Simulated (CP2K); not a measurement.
# C2H4BCl (SMILES C=CBCl): GFN1-xTB

Aim: the vertical electron affinity of C2H4BCl at GFN1-xTB, from 2 runs. 

The results are computed with CP2K 2026.2.

2 further runs of the same task are left out: 1 that didn't finish, 1 set aside as unsound or not needed. Runs told in other sessions of the task aren't counted.

## 1. Starting point

C2H4BCl: 8 atoms, total charge 0, spin state singlet. SMILES: `C=CBCl`. The shape is that of a PBE0-D4/def2-TZVP optimisation. This is one conformer, not always the lowest.

Bond lengths: C1–C2 1.337 Å, C2–B3 1.531 Å, B3–Cl4 1.750 Å, C1–H5 1.086 Å, C1–H6 1.086 Å, C2–H7 1.088 Å, B3–H8 1.194 Å. Angles: C1–C2–B3 119.9°, C2–B3–Cl4 121.0°, C1–C2–H7 118.9°, B3–C2–H7 121.2°, C2–C1–H5 120.8°, C2–C1–H6 122.7°, C2–B3–H8 121.9°, Cl4–B3–H8 117.1°, H5–C1–H6 116.4°.

## 2. The energy at GFN1-xTB

File mol.inp:

```
&GLOBAL
    PROJECT_NAME mol
    RUN_TYPE ENERGY
    PRINT_LEVEL MEDIUM
&END GLOBAL

&FORCE_EVAL
    METHOD QS
    &DFT
        &QS
            METHOD XTB
            EPS_DEFAULT 1.0E-10
            &XTB
                GFN_TYPE 1
                CHECK_ATOMIC_CHARGES F
            &END XTB
        &END QS
        &POISSON
            PERIODIC NONE
            POISSON_SOLVER ANALYTIC
        &END POISSON
        # self-consistent field
        &SCF
            SCF_GUESS ATOMIC
            EPS_SCF 1.0E-07
            MAX_SCF 100
            ADDED_MOS 4
            &DIAGONALIZATION
                ALGORITHM STANDARD
            &END DIAGONALIZATION
            &MIXING
                METHOD BROYDEN_MIXING
                ALPHA 0.2
                NBUFFER 8
            &END MIXING
            &SMEAR ON
                METHOD FERMI_DIRAC
                ELECTRONIC_TEMPERATURE [K] 300
            &END SMEAR
        &END SCF
        # extra output
        &PRINT
            &MOMENTS
                PERIODIC F
                REFERENCE COM
                MAX_MOMENT 1
            &END MOMENTS
            &MO ON
                ENERGIES T
                OCCUPATION_NUMBERS T
                NDIGITS 6
                &EACH
                    QS_SCF 0
                &END EACH
                ADD_LAST NUMERIC
            &END MO
            &HIRSHFELD OFF
            &END HIRSHFELD
        &END PRINT
    &END DFT
    # atoms, cell and kinds
    &SUBSYS
        # box in angstrom
        &CELL
            ABC 12.2 14.7 12.4
            PERIODIC NONE
        &END CELL
        &COORD
            UNIT bohr
            C      0.6753881     2.3052769    -0.4913288
            C      0.6685851     0.1090372     0.7579691
            B     -0.9989092    -2.0681163    -0.1632723
            Cl    -1.0489870    -4.9654444     1.4297668
            H     -0.4907619     2.5707834    -2.1595790
            H      1.8237747     3.9060639     0.0848487
            H      1.8594905    -0.0920297     2.4213061
            H     -2.3149145    -1.8736635    -1.9849683
        &END COORD
        &TOPOLOGY
            &CENTER_COORDINATES
            &END CENTER_COORDINATES
        &END TOPOLOGY
    &END SUBSYS
&END FORCE_EVAL
```

The run is started by

```
$ OMP_NUM_THREADS=1 cp2k.psmp mol.inp > mol.out
```

Log (excerpt; [...] marks lines left out):

```text
CP2K| version string:                                       CP2K version 2026.2
[...]
 GLOBAL| Method name                                                        CP2K
[...]
 GLOBAL| Run type                                                         ENERGY
[...]
                             - Atoms:                                          8
[...]
                             - Spherical basis functions:                     29
[...]
 Number of electrons:                                                         22
[...]
     1 NoMix/Diag. 0.20E+00    0.0     0.17098163       -12.0196611359 -1.20E+01
[...]
    36 Broy./Diag. 0.20E+00    0.0     0.00000003       -12.0276863829 -1.67E-08
  *** SCF run converged in    36 steps ***
[...]
  Fermi energy:                                                -0.34638505232437
[...]
 TB_DIPOLE| Moment [Debye]          0.35795627       1.61343725      -0.45834427
 TB_DIPOLE| Derivative [a.u.]       0.00000000       0.00000000       0.00000000
[...]
 ENERGY| Total FORCE_EVAL ( QS ) energy [hartree]            -12.027686382945058
[...]
```

Run time: 0.36 s. Hardware: 1 thread of Arm Neoverse V1, shared host.

## 3. The doublet anion

File qs.inp:

```
&FORCE_EVAL
   METHOD Quickstep
   &DFT
      CHARGE -1
      MULTIPLICITY 2
      LSD T
      &QS
         METHOD XTB
         EPS_DEFAULT 1.0E-10
         &XTB
            GFN_TYPE 1
            CHECK_ATOMIC_CHARGES F
         &END
      &END
      &POISSON
         PERIODIC NONE
         POISSON_SOLVER ANALYTIC
      &END
      # self-consistent field
      &SCF
         SCF_GUESS ATOMIC
         EPS_SCF 1.0E-07
         MAX_SCF 100
         ADDED_MOS 4
         &DIAGONALIZATION
            ALGORITHM STANDARD
         &END
         &MIXING
            METHOD BROYDEN_MIXING
            ALPHA 0.2
            NBUFFER 8
         &END
         &SMEAR ON
            METHOD FERMI_DIRAC
            ELECTRONIC_TEMPERATURE [K] 300
            FIXED_MAGNETIC_MOMENT 1.0
         &END
      &END
      &PRINT
         &MOMENTS
            PERIODIC F
            REFERENCE COM
            MAX_MOMENT 1
         &END
         &MO ON
            ENERGIES T
            OCCUPATION_NUMBERS T
            NDIGITS 6
            &EACH
               QS_SCF 0
            &END
            ADD_LAST NUMERIC
         &END
         &HIRSHFELD OFF
         &END
      &END
   &END
   &SUBSYS
      &CELL
         ABC 12.2 14.7 12.4
         PERIODIC NONE
      &END
      &COORD
         UNIT bohr
         C      0.6753881     2.3052769    -0.4913288
         C      0.6685851     0.1090372     0.7579691
         B     -0.9989092    -2.0681163    -0.1632723
         Cl    -1.0489870    -4.9654444     1.4297668
         H     -0.4907619     2.5707834    -2.1595790
         H      1.8237747     3.9060639     0.0848487
         H      1.8594905    -0.0920297     2.4213061
         H     -2.3149145    -1.8736635    -1.9849683
      &END
      &TOPOLOGY
         &CENTER_COORDINATES
         &END
      &END
   &END
&END

&GLOBAL
   PROJECT_NAME qs
   RUN_TYPE ENERGY
   PRINT_LEVEL MEDIUM
&END
```

The run is started by

```
$ OMP_NUM_THREADS=1 cp2k.psmp -i qs.inp > qs.out 2>&1
```

Log (excerpt; [...] marks lines left out):

```text
CP2K| version string:                                       CP2K version 2026.2
[...]
 GLOBAL| Method name                                                        CP2K
[...]
 GLOBAL| Run type                                                         ENERGY
[...]
                             - Atoms:                                          8
[...]
                             - Spherical basis functions:                     29
[...]
 Number of electrons:                                                         12
[...]
     1 NoMix/Diag. 0.20E+00    0.0     0.12394086       -12.2075648046 -1.22E+01
[...]
    20 Broy./Diag. 0.20E+00    0.0     0.00000008       -12.2198798649 -1.52E-07
  *** SCF run converged in    20 steps ***
[...]
  Fermi energy:                                                -0.04611342940381
[...]
 TB_DIPOLE| Moment [Debye]         -0.19598742      -1.80617347       0.77930929
 TB_DIPOLE| Derivative [a.u.]       0.00000000       0.00000000       0.00000000
[...]
 ENERGY| Total FORCE_EVAL ( QS ) energy [hartree]            -12.219879864901722
[...]
```

Run time: 0.36 s. Hardware: 1 thread of Arm Neoverse V1, shared host.

## 4. Summary of results

Level: GFN1-xTB.

| quantity | value |
| --- | --- |
| singlet C2H4BCl: total energy | -12.02769 Eh |
| singlet C2H4BCl: dipole moment (from atomic charges alone) | 1.72 D |
| singlet C2H4BCl: HOMO energy | -12.02 eV |
| singlet C2H4BCl: LUMO energy | -8.53 eV |
| singlet C2H4BCl: HOMO–LUMO gap | 3.49 eV |
| singlet C2H4BCl: dispersion energy | -6.13 kJ/mol |
| doublet anion: total energy | -12.21988 Eh |
| doublet anion: HOMO energy (highest over α and β) | -1.92 eV |
| doublet anion: LUMO energy (lowest over α and β) | -1.92 eV |
| doublet anion: dispersion energy | -6.13 kJ/mol |
| vertical electron affinity (to the doublet anion) | 5.230 eV |

What this shows: At fixed nuclei the extra electron is bound by 5.23 eV (121 kcal/mol). A minimal valence basis can't be trusted even for the sign of an electron affinity. No empirical shift is applied, and without it xTB methods put this difference several eV too high. The dipole (singlet C2H4BCl) comes from point charges on the atoms alone, without atomic dipoles, so it is partial. HOMO and LUMO (doublet anion) coincide because both belong to a partly filled level; that is no closing of a gap.
